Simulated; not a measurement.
# Al6Fe5Co: a trial structure relaxed, part 2 of 4

Aim: relax a trial structure of Al6Fe5Co and see where it ends.

DFT PBE, scalar-relativistic, plane waves, PAW. The steps go on from the part before.

**3. Rough relaxation on the coarse mesh**

input.yaml, as its differences from that of step 2:

```diff
@@ -34 +34,6 @@
   spin_polarized: true
+relax:
+  adjacent_minimum: "off"
+  f_tol: 0.04
+  max_steps: 70
+  cell: { stress_tol: 0.4 }
```

Command:

```
dft run input.yaml --threads 1 --pin off --max-ram 2560MiB --backend cpu --events-out ev --progress --plain --runs-dir out
```

Standard output:

```text
Warning: RAYON_NUM_THREADS=1 ignored (pool sized by the plan → 1); use --threads N
Engine: dft, aarch64-unknown-linux-gnu
Pseudopotentials: kind: paw
Pseudopotential: Al, paw, valence charge 3, recommended cutoff 420 eV (normal), Al.paw
Pseudopotential: Fe, paw, valence charge 16, recommended cutoff 420 eV (normal), Fe.paw
Pseudopotential: Co, paw, valence charge 17, recommended cutoff 420 eV (normal), Co.paw
Functional definition: PBE
  parameter kappa = 0.804
  parameter beta = 0.06672455060314922
  exchange = pbe_x(kappa = kappa, mu = beta*pi^2/3)
  correlation = pbe_c(beta = beta)
Crystal: 12 atoms, lattice volume = 160.836 Å³
Basis set: ecut = 420 eV, 3029 PW (Γ), exchange–correlation on 48×48×250 points (8 copies of the dense FFT grid, shifted against one another)
Bands: 83, of which v1, the nominal top of the filled ones, is band 58 counted from 1 (57 counted from 0)
Symmetry: 16 space group operations
Space group: P4/mmm (ITA 123), of the structure as read, at distance tolerance 5.4e-5 Å
Magnetic group: BNS 123.339 (UNI 999), of the structure as read, at distance tolerance 5.4e-5 Å
k-points: 10 of 36
Non-local potential: Al, projectors of the file, l = 0: 2, l = 1: 2, l = 2: 1
Non-local potential: Fe, projectors of the file, l = 0: 3, l = 1: 2, l = 2: 3, l = 3: 1
Non-local potential: Co, projectors of the file, l = 0: 3, l = 1: 2, l = 2: 3, l = 3: 1
PAW form: soft (Blöchl's): semilocal exchange-correlation on the pseudo side does not see the compensation charge
PAW one-centre angular grid: Al, 110 points (default); XC on 64 Gauss nodes
PAW one-centre angular grid: Fe, 590 points (default); XC on 64 Gauss nodes
PAW one-centre angular grid: Co, 590 points (default); XC on 64 Gauss nodes
Initial density: superposition of atomic densities (chi_scale 0.1, normalization cell)
Starting moments: Σ|m| = 23 μB on 6 of 12 sites
Initial wavefunctions: pseudopotential atomic-orbital guess
Functional: x = pbe(κ = 0.804, μ = 0.2195149727645171), c = pbe(β = 0.06672455060314922)
SCF iter   1: F=—  HF=-30754.261870 eV  |F-HF|=—  |Δ(HF+E_count)|=         —  Δρ=1.20e-1 (↑7.94e-2 ↓1.20e-1)  dr2=1.52e1  dr2_m=1.34e1  M=13.678 μB ∫|m|=15.366 μB  β_m=0.30  ethr=3.10e-3  ⟨swp⟩=7.1  Hψ=6859  notcnv=0  defer=1
preconditioner: auto → Kerker (q_TF=auto, 2.580 Å⁻¹)  [metal: Δε(μ)=0.015 eV  Ē_g=7.499 eV  σ=0.100 eV  W_gap=0.08  n_scr=50 (ndim 8)  ℏωp=24.0 eV  f_vac=0.000  D(μ)=18.10/eV (n_scr^D=228)]
spin=Collinear: Kerker preconditioning applied to the charge; magnetization (m = ρ↑ − ρ↓) channel mixes plain (no charge-response kernel on spin).
SCF iter   2: F=—  HF=-30754.882980 eV  |F-HF|=—  |Δ(HF+E_count)|=   6.21e-1  Δρ=1.45e-1 (↑1.05e-1 ↓1.45e-1)  dr2=1.02e2  dr2_m=1.32e1  M=13.657 μB ∫|m|=15.767 μB  β_m=0.30  ethr=3.10e-3  ⟨swp⟩=2.5  Hψ=3440  notcnv=0  defer=215
SCF iter   3: F=—  HF=-30753.756840 eV  |F-HF|=—  |Δ(HF+E_count)|=    1.13e0  Δρ=9.51e-2 (↑9.06e-2 ↓9.51e-2)  dr2=8.22e0  dr2_m=1.19e1  M=14.015 μB ∫|m|=16.052 μB  β_m=0.30  ethr=3.10e-3  ⟨swp⟩=2.4  Hψ=2614  notcnv=0  defer=227
Mixer restart at iter 3: flushing history
spin-set hold released at iteration 3 (the charge has settled, or the pull on large starting moments outlasts its swing): the magnetisation degrees of freedom join the quasi-Newton model from the next iteration; the mixer history was flushed
SCF iter   4: F=—  HF=-30755.124985 eV  |F-HF|=—  |Δ(HF+E_count)|=    1.37e0  Δρ=1.17e-1 (↑8.06e-2 ↓1.17e-1)  dr2=7.12e1  dr2_m=8.67e0  M=12.899 μB ∫|m|=15.225 μB  β_m=0.38  ethr=3.10e-3  ⟨swp⟩=2.1  Hψ=2376  notcnv=0  defer=221  recentre
SCF iter   5: F=—  HF=-30756.481547 eV  |F-HF|=—  |Δ(HF+E_count)|=    1.36e0  Δρ=1.34e-1 (↑6.27e-2 ↓1.34e-1)  dr2=6.20e1  dr2_m=9.31e0  M=12.623 μB ∫|m|=14.633 μB  β_m=0.15  ethr=3.10e-3  ⟨swp⟩=2.5  Hψ=3356  notcnv=0  defer=232
SCF iter   6: F=—  HF=-30756.027953 eV  |F-HF|=—  |Δ(HF+E_count)|=   4.54e-1  Δρ=7.45e-2 (↑4.96e-2 ↓7.45e-2)  dr2=1.40e1  dr2_m=3.99e0  M=11.382 μB ∫|m|=13.628 μB  β_m=0.26  ethr=3.10e-3  ⟨swp⟩=2.2  Hψ=2472  notcnv=0  defer=235
SCF iter   7: F=—  HF=-30756.754326 eV  |F-HF|=—  |Δ(HF+E_count)|=   7.26e-1  Δρ=5.27e-2 (↑2.68e-2 ↓5.27e-2)  dr2=3.05e1  dr2_m=1.01e0  M=7.903 μB ∫|m|=10.397 μB  β_m=0.26  ethr=3.10e-3  ⟨swp⟩=2.1  Hψ=2133  notcnv=0  defer=235
SCF iter   8: F=—  HF=-30756.631401 eV  |F-HF|=—  |Δ(HF+E_count)|=   1.23e-1  Δρ=2.36e-2 (↑1.64e-2 ↓2.36e-2)  dr2=2.72e0  dr2_m=2.30e-1  M=6.886 μB ∫|m|=9.147 μB  β_m=0.37  ethr=3.10e-3  ⟨swp⟩=2.0  Hψ=1917  notcnv=0  defer=234
SCF iter   9: F=—  HF=-30756.632900 eV  |F-HF|=—  |Δ(HF+E_count)|=   1.50e-3  Δρ=2.13e-2 (↑1.61e-2 ↓2.13e-2)  dr2=2.03e0  dr2_m=2.19e-1  M=6.415 μB ∫|m|=8.617 μB  β_m=0.21  ethr=2.37e-3  ⟨swp⟩=2.0  Hψ=1759  notcnv=0  defer=234
SCF iter  10: F=—  HF=-30756.734977 eV  |F-HF|=—  |Δ(HF+E_count)|=   1.02e-1  Δρ=2.12e-2 (↑1.97e-2 ↓2.12e-2)  dr2=3.38e0  dr2_m=3.55e-1  M=4.939 μB ∫|m|=7.028 μB  β_m=0.09  ethr=1.77e-3  ⟨swp⟩=2.0  Hψ=1679  notcnv=0  defer=234
SCF iter  11: F=—  HF=-30756.898723 eV  |F-HF|=—  |Δ(HF+E_count)|=   1.64e-1  Δρ=1.44e-2 (↑1.44e-2 ↓1.27e-2)  dr2=1.28e0  dr2_m=9.71e-2  M=3.600 μB ∫|m|=5.065 μB  β_m=0.38  ethr=1.77e-3  ⟨swp⟩=2.0  Hψ=1886  notcnv=0  defer=229
SCF iter  12: F=—  HF=-30756.783414 eV  |F-HF|=—  |Δ(HF+E_count)|=   1.15e-1  Δρ=2.97e-2 (↑2.97e-2 ↓1.52e-2)  dr2=4.92e-1  dr2_m=6.82e-1  M=2.607 μB ∫|m|=3.562 μB  β_m=0.35  ethr=1.11e-3  ⟨swp⟩=2.3  Hψ=2318  notcnv=0  defer=226
SCF iter  13: F=—  HF=-30756.956348 eV  |F-HF|=—  |Δ(HF+E_count)|=   1.73e-1  Δρ=7.13e-3 (↑5.15e-3 ↓7.13e-3)  dr2=2.64e-1  dr2_m=2.25e-2  M=3.504 μB ∫|m|=4.571 μB  β_m=0.51  ethr=4.28e-4  ⟨swp⟩=2.0  Hψ=2132  notcnv=0  defer=226
SCF iter  14: F=—  HF=-30756.949125 eV  |F-HF|=—  |Δ(HF+E_count)|=   7.22e-3  Δρ=1.06e-2 (↑9.76e-3 ↓1.06e-2)  dr2=5.51e-1  dr2_m=1.05e-1  M=3.459 μB ∫|m|=4.291 μB  β_m=0.40  ethr=2.29e-4  ⟨swp⟩=2.0  Hψ=2148  notcnv=0  defer=226  recentre
SCF iter  15: F=—  HF=-30756.962323 eV  |F-HF|=—  |Δ(HF+E_count)|=   1.32e-2  Δρ=5.06e-3 (↑2.03e-3 ↓5.06e-3)  dr2=9.51e-2  dr2_m=1.27e-2  M=3.510 μB ∫|m|=4.581 μB  β_m=0.70  ethr=2.29e-4  ⟨swp⟩=2.0  Hψ=2010  notcnv=0  defer=227
SCF iter  16: F=—  HF=-30756.968464 eV  |F-HF|=—  |Δ(HF+E_count)|=   6.14e-3  Δρ=8.14e-3 (↑2.05e-3 ↓8.14e-3)  dr2=2.61e-1  dr2_m=1.69e-2  M=3.500 μB ∫|m|=4.559 μB  β_m=0.56  ethr=8.27e-5  ⟨swp⟩=1.5  Hψ=1727  notcnv=0  defer=227  recentre
SCF iter  17: F=—  HF=-30756.961940 eV  |F-HF|=—  |Δ(HF+E_count)|=   6.52e-3  Δρ=3.27e-3 (↑2.69e-3 ↓3.27e-3)  dr2=2.24e-2  dr2_m=1.16e-2  M=3.496 μB ∫|m|=4.536 μB  β_m=0.68  ethr=8.27e-5  ⟨swp⟩=1.8  Hψ=1540  notcnv=0  defer=227
SCF iter  18: F=—  HF=-30756.964893 eV  |F-HF|=—  |Δ(HF+E_count)|=   2.95e-3  Δρ=5.18e-3 (↑2.65e-3 ↓5.18e-3)  dr2=1.03e-1  dr2_m=1.12e-2  M=3.497 μB ∫|m|=4.584 μB  β_m=0.54  ethr=1.95e-5  ⟨swp⟩=1.4  Hψ=1500  notcnv=0  defer=227  recentre
SCF iter  19: F=—  HF=-30756.965252 eV  |F-HF|=—  |Δ(HF+E_count)|=   3.59e-4  Δρ=4.32e-3 (↑1.66e-3 ↓4.32e-3)  dr2=8.23e-2  dr2_m=5.42e-3  M=3.499 μB ∫|m|=4.648 μB  β_m=0.43  ethr=1.95e-5  ⟨swp⟩=2.0  Hψ=1834  notcnv=0  defer=227
SCF iter  20: F=—  HF=-30756.965189 eV  |F-HF|=—  |Δ(HF+E_count)|=   6.31e-5  Δρ=2.60e-3 (↑7.95e-4 ↓2.60e-3)  dr2=6.23e-2  dr2_m=1.86e-3  M=3.499 μB ∫|m|=4.702 μB  β_m=0.37  ethr=1.95e-5  ⟨swp⟩=1.6  Hψ=1737  notcnv=0  defer=227
SCF iter  21: F=—  HF=-30756.965046 eV  |F-HF|=—  |Δ(HF+E_count)|=   1.43e-4  Δρ=1.91e-3 (↑6.12e-4 ↓1.91e-3)  dr2=4.00e-2  dr2_m=8.27e-4  M=3.499 μB ∫|m|=4.724 μB  β_m=0.27  ethr=1.95e-5  ⟨swp⟩=1.0  Hψ=1552  notcnv=0  defer=227
SCF iter  22: F=—  HF=-30756.964751 eV  |F-HF|=—  |Δ(HF+E_count)|=   2.95e-4  Δρ=8.57e-4 (↑3.26e-4 ↓8.57e-4)  dr2=8.66e-3  dr2_m=1.46e-4  M=3.499 μB ∫|m|=4.735 μB  β_m=0.24  ethr=1.95e-5  ⟨swp⟩=1.0  Hψ=1430  notcnv=0  defer=227
SCF iter  23: F=—  HF=-30756.964688 eV  |F-HF|=—  |Δ(HF+E_count)|=   6.24e-5  Δρ=3.97e-4 (↑2.39e-4 ↓3.97e-4)  dr2=2.78e-3  dr2_m=5.17e-5  M=3.499 μB ∫|m|=4.737 μB  β_m=0.30  ethr=7.53e-6  ⟨swp⟩=1.0  Hψ=1430  notcnv=0  defer=227
SCF iter  24: F=—  HF=-30756.964636 eV  |F-HF|=—  |Δ(HF+E_count)|=   5.28e-5  Δρ=3.13e-4 (↑1.19e-4 ↓3.13e-4)  dr2=2.54e-4  dr2_m=5.87e-5  M=3.499 μB ∫|m|=4.735 μB  β_m=0.65  ethr=2.42e-6  ⟨swp⟩=1.0  Hψ=1430  notcnv=0  defer=227
SCF iter  25: F=—  HF=-30756.964660 eV  |F-HF|=—  |Δ(HF+E_count)|=   2.49e-5  Δρ=4.33e-4 (↑1.59e-4 ↓4.33e-4)  dr2=1.17e-3  dr2_m=5.97e-5  M=3.499 μB ∫|m|=4.736 μB  β_m=0.65  ethr=2.21e-7  ⟨swp⟩=1.3  Hψ=1474  notcnv=0  defer=227
SCF iter  26: F=—  HF=-30756.964681 eV  |F-HF|=—  |Δ(HF+E_count)|=   2.05e-5  Δρ=6.50e-4 (↑2.20e-4 ↓6.50e-4)  dr2=2.47e-3  dr2_m=1.01e-4  M=3.499 μB ∫|m|=4.740 μB  β_m=0.43  ethr=2.21e-7  ⟨swp⟩=2.0  Hψ=1889  notcnv=0  defer=227
SCF iter  27: F=—  HF=-30756.964625 eV  |F-HF|=—  |Δ(HF+E_count)|=   5.60e-5  Δρ=3.04e-4 (↑1.01e-4 ↓3.04e-4)  dr2=3.76e-4  dr2_m=2.01e-5  M=3.499 μB ∫|m|=4.741 μB  β_m=0.33  ethr=2.21e-7  ⟨swp⟩=2.0  Hψ=1872  notcnv=0  defer=227
SCF iter  28: F=—  HF=-30756.964622 eV  |F-HF|=—  |Δ(HF+E_count)|=   2.53e-6  Δρ=2.30e-4 (↑1.06e-4 ↓2.30e-4)  dr2=2.53e-4  dr2_m=8.12e-6  M=3.499 μB ∫|m|=4.742 μB  β_m=0.25  ethr=2.21e-7  ⟨swp⟩=1.1  Hψ=1434  notcnv=0  defer=227
SCF iter  29: F=—  HF=-30756.964620 eV  |F-HF|=—  |Δ(HF+E_count)|=   2.08e-6  Δρ=8.83e-5 (↑4.93e-5 ↓8.83e-5)  dr2=4.88e-5  dr2_m=2.21e-6  M=3.499 μB ∫|m|=4.743 μB  β_m=0.27  ethr=2.20e-7  ⟨swp⟩=1.0  Hψ=1452  notcnv=0  defer=227
SCF iter  30: F=—  HF=-30756.964621 eV  |F-HF|=—  |Δ(HF+E_count)|=   2.02e-7  Δρ=1.16e-4 (↑2.48e-5 ↓1.16e-4)  dr2=1.37e-4  dr2_m=4.16e-6  M=3.499 μB ∫|m|=4.743 μB  β_m=0.27  ethr=4.25e-8  ⟨swp⟩=1.0  Hψ=1476  notcnv=0  defer=228
SCF iter  31: F=—  HF=-30756.964620 eV  |F-HF|=—  |Δ(HF+E_count)|=   1.70e-7  Δρ=9.31e-5 (↑1.62e-5 ↓9.31e-5)  dr2=7.82e-5  dr2_m=2.60e-6  M=3.499 μB ∫|m|=4.743 μB  β_m=0.22  ethr=4.25e-8  ⟨swp⟩=1.0  Hψ=1430  notcnv=0  defer=228
SCF iter  32: F=—  HF=-30756.964620 eV  |F-HF|=—  |Δ(HF+E_count)|=   5.32e-7  Δρ=2.42e-5 (↑7.98e-6 ↓2.42e-5)  dr2=2.49e-6  dr2_m=2.24e-7  M=3.499 μB ∫|m|=4.743 μB  β_m=0.60  ethr=4.25e-8  ⟨swp⟩=1.0  Hψ=1430  notcnv=0  defer=228
SCF iter  33: F=—  HF=-30756.964620 eV  |F-HF|=—  |Δ(HF+E_count)|=   1.81e-7  Δρ=4.55e-5 (↑9.22e-6 ↓4.55e-5)  dr2=1.22e-5  dr2_m=5.53e-7  M=3.499 μB ∫|m|=4.742 μB  β_m=0.60  ethr=2.16e-9  ⟨swp⟩=1.0  Hψ=1430  notcnv=0  defer=228
SCF iter  34: F=—  HF=-30756.964620 eV  |F-HF|=—  |Δ(HF+E_count)|=   1.25e-7  Δρ=1.39e-5 (↑4.23e-6 ↓1.39e-5)  dr2=8.80e-7  dr2_m=5.54e-8  M=3.499 μB ∫|m|=4.742 μB  β_m=0.80  ethr=2.16e-9  ⟨swp⟩=1.1  Hψ=1455  notcnv=0  defer=228
SCF iter  35: F=—  HF=-30756.964620 eV  |F-HF|=—  |Δ(HF+E_count)|=   6.05e-9  Δρ=7.41e-6 (↑1.56e-6 ↓7.41e-6)  dr2=1.92e-7  dr2_m=1.43e-8  M=3.499 μB ∫|m|=4.742 μB  β_m=0.85  ethr=7.66e-10  ⟨swp⟩=1.0  Hψ=1441  notcnv=0  defer=228
SCF iter  36: F=—  HF=-30756.964620 eV  |F-HF|=—  |Δ(HF+E_count)|=  7.06e-10  Δρ=5.66e-6 (↑1.41e-6 ↓5.66e-6)  dr2=2.22e-7  dr2_m=7.62e-9  M=3.499 μB ∫|m|=4.742 μB  β_m=0.71  ethr=1.67e-10  ⟨swp⟩=1.1  Hψ=1433  notcnv=0  defer=228
SCF iter  37: F=-30756.964620 eV  HF=-30756.964620 eV  |F-HF|=2.49e-8  |Δ(HF+E_count)|=   1.83e-9  Δρ=2.31e-6 (↑1.33e-6 ↓2.31e-6)  dr2=2.64e-8  dr2_m=7.38e-10  M=3.499 μB ∫|m|=4.742 μB  ethr=8.70e-11  ⟨swp⟩=8.3  Hψ=6504  notcnv=0
SCF 1 converged in 37 iterations: F = -30756.964620 eV  dr2 = 2.64e-8
relax step   1: F+E_penalty+E_count = -30756.96461982 eV  Δ(F+E_penalty+E_count) = +0.000e0 eV  max|allowed force component| = 2.335e-2 eV/Å  Δτ_max = 0.0000 Å  P = -16.990 GPa  Ω = 160.836 Å³  (37 SCF iters, dr2 threshold 1.00e-7 eV, accepted)
[... 32 lines left out ...]
relax step   2: F+E_penalty+E_count = -30758.07285910 eV  Δ(F+E_penalty+E_count) = -1.108e0 eV  max|allowed force component| = 1.015e-1 eV/Å  Δτ_max = 0.0016 Å  P = -2.985 GPa  Ω = 144.369 Å³  energy of the carried Pulay correction = +7.738e-3 eV  (21 SCF iters, dr2 threshold 1.20e-6 eV, accepted)
[... 22 lines left out ...]
relax step   3: F+E_penalty+E_count = -30758.09762481 eV  Δ(F+E_penalty+E_count) = -2.477e-2 eV  max|allowed force component| = 1.414e-2 eV/Å  Δτ_max = 0.0088 Å  P = +0.757 GPa  Ω = 141.267 Å³  energy of the carried Pulay correction = +9.290e-3 eV  (14 SCF iters, dr2 threshold 1.20e-6 eV, accepted)
[... 16 lines left out ...]
relax step   4: F+E_penalty+E_count = -30758.09874479 eV  Δ(F+E_penalty+E_count) = -1.120e-3 eV  max|allowed force component| = 3.188e-3 eV/Å  Δτ_max = 0.0015 Å  P = -0.020 GPa  Ω = 141.882 Å³  energy of the carried Pulay correction = +8.980e-3 eV  (10 SCF iters, dr2 threshold 1.20e-6 eV, accepted)
[... 17 lines left out ...]
relax step   5: F+E_penalty+E_count = -30758.09192830 eV  Δ(F+E_penalty+E_count) = +6.816e-3 eV  max|allowed force component| = 3.412e-3 eV/Å  Δτ_max = 0.0000 Å  P = -0.043 GPa  Ω = 141.882 Å³  stress off target by 4.54e-2 GPa  SCF on the basis re-selected at this cell (its energy is not comparable with the rows above)  (10 SCF iters)
basis re-selected at this cell: Δ(F+E_penalty+E_count) = +6.816e-3 eV, ΔP = -0.023 GPa vs the last step (what re-selecting the basis moved, of the pressure what is left beyond the Pulay correction that the steps carried, after the strain that the cell walked since its last selection, with what the two solves' SCF thresholds leave and, on support functions, any second-order correction that the steps lacked; it is no measure of the basis error at this ecutwfc). The dense FFT grid was sized anew with the basis: this SCF ran on 20×20×120 points, the steps before it on 24×24×125, so part of this shift can come from that change (see relax.cell in the input reference). This SCF's stress stands 4.54e-2 GPa from its target on what of the cell is left free (relax.cell.stress_tol is 4.00e-1 GPa) and its largest allowed force component is 3.41e-3 eV/Å (relax.f_tol is 4.00e-2 eV/Å): within both
SCF converged after 10 iterations
Magnetization: 3.4757 μB (59.2378 up, 55.7622 down)
Absolute magnetization: 4.0965 μB (∫|ρ↑−ρ↓|, with the PAW one-centre terms)
Spin contamination: 0.0973 ħ² per cell (⟨S²⟩ above its minimum at these occupations)
Per-site moments (μB) at R_I (Å): [(-0.021386009260987077, 1.025332701905379), (-0.021386009260987084, 1.025332701905379), (-0.020475584053341565, 1.0248615725564711), (-0.004578765102495572, 1.0236443382133158), (-0.004578765102495623, 1.0236443382133151), (-0.02047558405334169, 1.0248615725564718), (0.7463182643994825, 1.025417225182125), (0.764626607886784, 1.025332701905379), (0.6729792824954655, 1.0236443382133158), (0.6729792824954651, 1.0236443382133151), (0.7646266078867839, 1.025332701905379), (-0.11373269776742573, 1.0266525263637667)]
Free energy (F): -30758.091928 eV
Harris-Foulkes:  -30758.091928 eV  (|F-HF|=3.66e-9)
Internal energy: -30758.054618 eV  (E = F + TS)
E sigma→0 (E₀):  -30758.073273 eV
Entropy (-TS):   -0.037310 eV (-3.109 meV/atom)
Fermi energy:    14.074901 eV
--- Per-component energies (eV) ---
  E_band       = -1523.775252
  E_kinetic    = 2392.128673
  E_local      = -17424.971136  (includes V_loc(G=0)·N_el)
  E_nonlocal   = 1597.872592
  E_hartree    = 7538.370032
  E_xc         = -1000.751651
  E_vxc        = -1156.352275  (∫ρ·V_xc dr)
  E_paw        = -11152.384851  (= ΣΔE_a)
  E_vpaw       = -2009.198105  (= ΣTr[D̂ρ^β])
  E_aug_tail   = 0.003853  (compensation charges beyond the density's cutoff)
  E_ewald      = -12708.322129
  E_smearing   = -0.037310  (= −TS)
  E_closure    = 0.000000  (closes the sum)
  Σ components = -30758.091928   (vs F -30758.091928, Δ=0.00e0)
--- Forces (eV/Å), atoms counted from 1 ---
  atom   1  Al     0.00000000     0.00000000    -0.00105045
  atom   2  Al     0.00000000     0.00000000     0.00105045
  atom   3  Al     0.00000000     0.00000000    -0.00341200
  atom   4  Al     0.00000000     0.00000000     0.00289739
  atom   5  Al     0.00000000     0.00000000    -0.00289739
  atom   6  Al     0.00000000     0.00000000     0.00341200
  atom   7  Fe    -0.00000000     0.00000000     0.00000000
  atom   8  Fe     0.00000000     0.00000000     0.00182859
  atom   9  Fe     0.00000000     0.00000000    -0.00107522
  atom  10  Fe     0.00000000     0.00000000     0.00107522
  atom  11  Fe     0.00000000     0.00000000    -0.00182859
  atom  12  Co     0.00000000     0.00000000     0.00000000
  max |Σ_I F_I| component: 4.34e-19 eV/Å
--- Stress (GPa, compression-positive) ---
       -0.045392       0.000000       0.000000
        0.000000      -0.045392       0.000000
        0.000000       0.000000      -0.036874
  P = ⅓ Tr σ = -0.0426 GPa (-0.426 kbar)
--- Band table (eV; the first three rows and the last of 20) ---
  k-point 0 ↑: bands = ["-80.3454", "-72.6410", "-72.6409", "-72.6208", "-72.5557", "-72.5557", "-43.6644", "-43.6372", "-43.6372", "-38.7755", "-38.7644", "-38.7217", "-38.6860", "-38.6860", "-38.6858", "-38.6858", "-38.6712", "-38.6712", "-38.6549", "-38.6547", "-38.6140", "-38.6140", "-38.6140", "-38.6140", "3.5694", "4.0679", "4.1405", "5.5973", "5.6211", "7.8094", "7.9887", "10.3298", "10.3405", "11.4484", "11.4654", "11.5617", "11.5704", "11.7028", "11.7371", "12.0211", "12.0555", "12.2108", "12.7035", "12.7035", "12.8872", "12.8872", "12.9246", "12.9246", "13.3567", "13.3567", "13.4018", "13.4018", "13.5378", "13.6507", "13.6507", "13.6816", "13.7154", "13.7641", "13.8096", "13.8186", "14.9348", "15.3245", "15.4311", "17.6186", "17.6485", "20.3589", "20.3589", "20.4207", "21.0511", "21.0511", "21.1203", "21.1203", "22.6961", "22.8425", "22.8865", "22.8865", "22.8991", "22.9183", "22.9183", "23.1331", "23.2588", "23.3312", "23.3690"]
[... 3 lines left out ...]
--- Relaxed structure (4 steps of the walk, 4 accepted, 1 SCFs on fresh bases) ---
  F+E_penalty+E_count = -30758.09192830 eV   max|allowed force component| = 3.412e-3 eV/Å   (the final SCF, on the basis selected at the relaxed cell)
  cell:  # Å, volume = 141.8820 Å³
    - [2.8716829762358183, -8.214070725469553e-34, 0.0]
    - [-8.214070725469553e-34, 2.8716829762358183, 0.0]
    - [0.0, 0.0, 17.204981385399236]
  atoms:
    - { symbol: Al, position: [1.2591306748932237e-34, -4.034122605347446e-35, 0.5833451590952359] }
    - { symbol: Al, position: [1.261644432427428e-34, -4.0089850300054027e-35, 0.41665484090476396] }
    - { symbol: Al, position: [5.49622610864051e-35, 8.04860647995892e-36, 0.24976724412557638] }
    - { symbol: Al, position: [-1.3803147360213245e-34, -3.2163658575015986e-35, 0.08364653864212716] }
    - { symbol: Al, position: [-1.3803147360213245e-34, -1.6083465848402658e-35, 0.9163534613578727] }
    - { symbol: Al, position: [4.66040172851757e-35, -8.102285677303908e-36, 0.7502327558744235] }
    - { symbol: Fe, position: [0.49999999999999994, 0.49999999999999994, 0.49999999999999994] }
    - { symbol: Fe, position: [0.49999999999999994, 0.49999999999999994, 0.33333032972120225] }
    - { symbol: Fe, position: [0.49999999999999994, 0.49999999999999994, 0.16655788621426798] }
    - { symbol: Fe, position: [0.49999999999999994, 0.49999999999999994, 0.833442113785732] }
    - { symbol: Fe, position: [0.49999999999999994, 0.49999999999999994, 0.6666696702787975] }
    - { symbol: Co, position: [0.49999999999999994, 0.49999999999999994, 8.207694178827433e-21] }
--- Löwdin populations: 12 sites ---
  site symbol       q [e]    m [muB]
     0     Al      3.1417    -0.0389
     1     Al      3.1417    -0.0389
     2     Al      3.1378    -0.0368
     3     Al      3.1738    -0.0009
     4     Al      3.1738    -0.0009
     5     Al      3.1378    -0.0368
     6     Fe     15.6951     0.7704
     7     Fe     15.6920     0.7894
     8     Fe     15.7087     0.6944
     9     Fe     15.7087     0.6944
    10     Fe     15.6920     0.7894
    11     Co     16.6035    -0.1157
  spilling = 0.008636 (of n_electrons = 115.000000)
```

Run time: 2.4 min. Hardware: 1 thread of Arm Neoverse V2, shared host; peak memory 0.62 GiB.

Step by step:

| step | energy from step 1 (eV/cell) | largest force component (eV/Å) | pressure (GPa) | volume (Å³) |
| --- | --- | --- | --- | --- |
| 1 | 0.0000 | 0.0234 | -16.99 | 160.84 |
| 2 | -1.1082 | 0.1015 | -2.98 | 144.37 |
| 3 | -1.1330 | 0.0141 | 0.76 | 141.27 |
| 4 | -1.1341 | 0.0032 | -0.02 | 141.88 |
| 5 | -1.1273 | 0.0034 | -0.04 | 141.88 |

Step 1 is the start. Step 5 repeats the geometry before it on a plane-wave basis chosen anew for that cell, so its energy need not be comparable with the rows above.

|  | before | after | change |
| --- | --- | --- | --- |
| a (Å) | 2.993 | 2.872 | -4.0 % |
| b (Å) | 2.993 | 2.872 | -4.0 % |
| c (Å) | 17.957 | 17.205 | -4.2 % |
| volume (Å³/atom) | 13.40 | 11.82 | -11.8 % |
| shortest distance (Å) | 2.592 | 2.482 | -4.3 % |
| space group (0.01 Å) | P4/mmm | P4/mmm | same |

The run keeps the 16 symmetry operations of the start, so it could not have lowered the symmetry.

By site:

| atom | moment in the atom's sphere (μB) | Löwdin electrons |
| --- | --- | --- |
| Al1 | -0.02 | 3.14 |
| Al2 | -0.02 | 3.14 |
| Al3 | -0.02 | 3.14 |
| Al4 | 0.00 | 3.17 |
| Al5 | 0.00 | 3.17 |
| Al6 | -0.02 | 3.14 |
| Fe7 | 0.75 | 15.69 |
| Fe8 | 0.76 | 15.69 |
| Fe9 | 0.67 | 15.71 |
| Fe10 | 0.67 | 15.71 |
| Fe11 | 0.76 | 15.69 |
| Co12 | -0.11 | 16.60 |

The Löwdin counts miss 0.99 of the 115 electrons, which the atomic orbitals do not span, so they are no charges.

(Part 2 of 4 ends here.)
